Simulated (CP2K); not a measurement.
**InNH2Br (SMILES [NH2][In][Br]) at GFN2-xTB**

Aim: the vertical ionisation energy of InNH2Br at GFN2-xTB, from 2 runs. 

The calculation is run with CP2K 2026.2.

3 further runs of the same task are left out: 3 set aside as unsound or not needed.

## Step 1: The system as given

InNH2Br: 5 atoms, total charge 0, spin state doublet. As SMILES, `[NH2][In][Br]`. Geometry: relaxed at PBE0-D4/def2-TZVP. This is one conformer, not always the lowest.

Bond lengths: N1–In2 2.070 Å, In2–Br3 2.517 Å, N1–H4 1.017 Å, N1–H5 1.014 Å. Angles: N1–In2–Br3 114.0°, In2–N1–H4 110.8°, In2–N1–H5 113.4°, H4–N1–H5 107.5°.

## Step 2: Energy and gradient at GFN2-xTB

File job.inp:

```
&GLOBAL
  PROJECT_NAME job
  RUN_TYPE ENERGY_FORCE
  PRINT_LEVEL MEDIUM
&END

&FORCE_EVAL
  METHOD QS
  &DFT
    MULTIPLICITY 2
    UKS T
    &QS
      METHOD XTB
      EPS_DEFAULT 1.0E-10
      &XTB
        GFN_TYPE TBLITE
        &TBLITE
          METHOD GFN2
        &END
        CHECK_ATOMIC_CHARGES F
      &END
    &END
    &POISSON
      PERIODIC NONE
      POISSON_SOLVER ANALYTIC
    &END
    &SCF
      SCF_GUESS ATOMIC
      EPS_SCF 1.0E-06
      MAX_SCF 150
      ADDED_MOS 2
      &DIAGONALIZATION
        ALGORITHM STANDARD
      &END
      &MIXING
        METHOD DIRECT_P_MIXING
        ALPHA 0.4
      &END
    &END
    &PRINT
      &MOMENTS
        PERIODIC F
        REFERENCE COM
        MAX_MOMENT 1
      &END
      &MO ON
        ENERGIES T
        OCCUPATION_NUMBERS T
        NDIGITS 6
        &EACH
          QS_SCF 0
        &END
        ADD_LAST NUMERIC
      &END
      &HIRSHFELD OFF
      &END
    &END
  &END
  &SUBSYS
    &CELL
      ABC 9 10.7 11.8
      PERIODIC NONE
    &END
    &COORD
      SCALED T
      N    0.49446667   0.44962617   0.62064831
      In   0.48283333   0.42564486   0.44678390
      Br   0.44218889   0.62515888   0.33816525
      H    0.55781111   0.52517757   0.64052119
      H    0.53786667   0.37484112   0.66183475
    &END
  &END
  &PRINT
    &FORCES ON
    &END
  &END
&END
```

Command:

```bash
$ OMP_NUM_THREADS=1 cp2k.psmp -i job.inp -o job.out
```

The program printed:

```text
CP2K| version string:                                       CP2K version 2026.2
[...]
 GLOBAL| Method name                                                        CP2K
[...]
 GLOBAL| Run type                                                   ENERGY_FORCE
[...]
                             - Atoms:                                          5
[...]
                             - Spherical basis functions:                     24
[...]
 Number of electrons:                                                          9
[...]
  *** SCF run converged in    20 steps ***
[...]
  Fermi energy:                                                -0.37295260750347
[...]
 TB_DIPOLE| Moment [Debye]          1.13740995      -2.41454572       1.23219262
 TB_DIPOLE| Derivative [a.u.]       0.00000000       0.00000000       0.00000000
[...]
 ENERGY| Total FORCE_EVAL ( QS ) energy [hartree]             -9.280784338001602
 FORCES| Atomic forces [hartree/bohr]
 FORCES|   Atom     x               y               z               |f|
 FORCES|      1 -2.09659771E-03  3.64205219E-03  1.47508381E-02   1.53377798E-02
 FORCES|      2  1.38340104E-03 -1.45902512E-02 -1.31840627E-02   1.97131615E-02
 FORCES|      3 -2.17052569E-03  1.10154340E-02 -5.02592707E-03   1.23008500E-02
 FORCES|      4  1.78704248E-03 -1.02037097E-03  1.40758776E-03   2.49318692E-03
 FORCES|      5  1.09667988E-03  9.53136028E-04  2.05156389E-03   2.51397881E-03
 FORCES| Sum     5.85469173E-17 -7.69783542E-18  2.47198095E-17
 FORCES| Total atomic force                                       6.40161478E-17
[...]
```

Run time: 1.3 s. Hardware: 1 thread of AMD EPYC 7R43 (Zen 3), shared host; peak memory 0.18 GiB.

## Step 3: The singlet cation, same level

File run.inp:

```
&FORCE_EVAL
  METHOD QUICKSTEP
  &DFT
    CHARGE 1
    &QS
      METHOD XTB
      EPS_DEFAULT 1.0E-10
      &XTB
        GFN_TYPE TBLITE
        &TBLITE
          METHOD GFN2
        &END TBLITE
        CHECK_ATOMIC_CHARGES F
      &END XTB
    &END QS
    &POISSON
      PERIODIC NONE
      POISSON_SOLVER ANALYTIC
    &END POISSON
    &SCF
      SCF_GUESS ATOMIC
      EPS_SCF 1.0E-06
      MAX_SCF 150
      ADDED_MOS 4
      &DIAGONALIZATION
        ALGORITHM STANDARD
      &END DIAGONALIZATION
      &MIXING
        METHOD DIRECT_P_MIXING
        ALPHA 0.4
      &END MIXING
      &SMEAR ON
        METHOD FERMI_DIRAC
        ELECTRONIC_TEMPERATURE [K] 300
      &END SMEAR
    &END SCF
    &PRINT
      &MOMENTS
        PERIODIC F
        REFERENCE COM
        MAX_MOMENT 1
      &END MOMENTS
      &MO ON
        ENERGIES T
        OCCUPATION_NUMBERS T
        NDIGITS 6
        &EACH
          QS_SCF 0
        &END EACH
        ADD_LAST NUMERIC
      &END MO
      &HIRSHFELD OFF
      &END HIRSHFELD
    &END PRINT
  &END DFT
  &SUBSYS
    &CELL
      ABC 9 10.7 11.8
      PERIODIC NONE
    &END CELL
    &COORD
      SCALED T
      N    0.49446667   0.44962617   0.62064831
      In   0.48283333   0.42564486   0.44678390
      Br   0.44218889   0.62515888   0.33816525
      H    0.55781111   0.52517757   0.64052119
      H    0.53786667   0.37484112   0.66183475
    &END COORD
  &END SUBSYS
  &PRINT
    &FORCES ON
    &END FORCES
  &END PRINT
&END FORCE_EVAL

&GLOBAL
  PROJECT_NAME run
  RUN_TYPE ENERGY_FORCE
  PRINT_LEVEL MEDIUM
&END GLOBAL
```

Command:

```bash
$ OMP_NUM_THREADS=1 cp2k.psmp -i run.inp > run.out 2>&1
```

The program printed:

```text
CP2K| version string:                                       CP2K version 2026.2
[...]
 GLOBAL| Method name                                                        CP2K
[...]
 GLOBAL| Run type                                                   ENERGY_FORCE
[...]
                             - Atoms:                                          5
[...]
                             - Spherical basis functions:                     24
[...]
 Number of electrons:                                                         16
[...]
  *** SCF run converged in    23 steps ***
[...]
  Fermi energy:                                                -0.62799103995478
[...]
 TB_DIPOLE| Moment [Debye]          1.69874390      -2.34517660       4.01296002
 TB_DIPOLE| Derivative [a.u.]       0.00000000       0.00000000       0.00000000
[...]
 ENERGY| Total FORCE_EVAL ( QS ) energy [hartree]             -8.784101946012662
 FORCES| Atomic forces [hartree/bohr]
 FORCES|   Atom     x               y               z               |f|
 FORCES|      1 -5.61768051E-03 -5.65616976E-03  1.50911485E-03   8.11344676E-03
 FORCES|      2  1.08104972E-03  1.15280662E-02 -2.25704417E-04   1.15808428E-02
 FORCES|      3 -1.22844094E-03 -3.04210434E-03 -5.13019977E-03   6.08953328E-03
 FORCES|      4  4.23536063E-03  2.76396551E-03 -1.81855137E-03   5.37446872E-03
 FORCES|      5  1.52971111E-03 -5.59375758E-03  5.66534070E-03   8.10717122E-03
 FORCES| Sum    -2.66713734E-17  2.77555756E-17  1.47451495E-17
 FORCES| Total atomic force                                       4.12207906E-17
[...]
```

Run time: 1.3 s. Hardware: 1 thread of AMD EPYC 7R43 (Zen 3), shared host; peak memory 0.18 GiB.

## Step 4: What came out

Level: GFN2-xTB.

| quantity | value |
| --- | --- |
| doublet InNH2Br: total energy | -9.28078 Eh |
| doublet InNH2Br: dipole moment (from atomic charges alone) | 2.94 D |
| doublet InNH2Br: HOMO energy (highest over α and β) | -10.33 eV |
| doublet InNH2Br: LUMO energy (lowest over α and β) | -9.96 eV |
| doublet InNH2Br: largest force on an atom | 1.014 eV/Å |
| singlet cation: total energy | -8.78410 Eh |
| singlet cation: HOMO energy | -17.47 eV |
| singlet cation: LUMO energy | -16.72 eV |
| singlet cation: HOMO–LUMO gap | 0.75 eV |
| singlet cation: largest force on an atom | 0.596 eV/Å |
| vertical ionisation energy (to the singlet cation) | 13.515 eV |

In words: Removing an electron at fixed nuclei costs 13.52 eV (312 kcal/mol). The largest force (doublet InNH2Br) is 1.01 eV/Å: the shape isn't a stationary point for this species at this level. Only the singlet of the ionised species was computed; a triplet could lie lower. No empirical shift is applied, and without it xTB methods put this difference several eV too high. The dipole (doublet InNH2Br) comes from point charges on the atoms alone, without atomic dipoles, so it is partial.
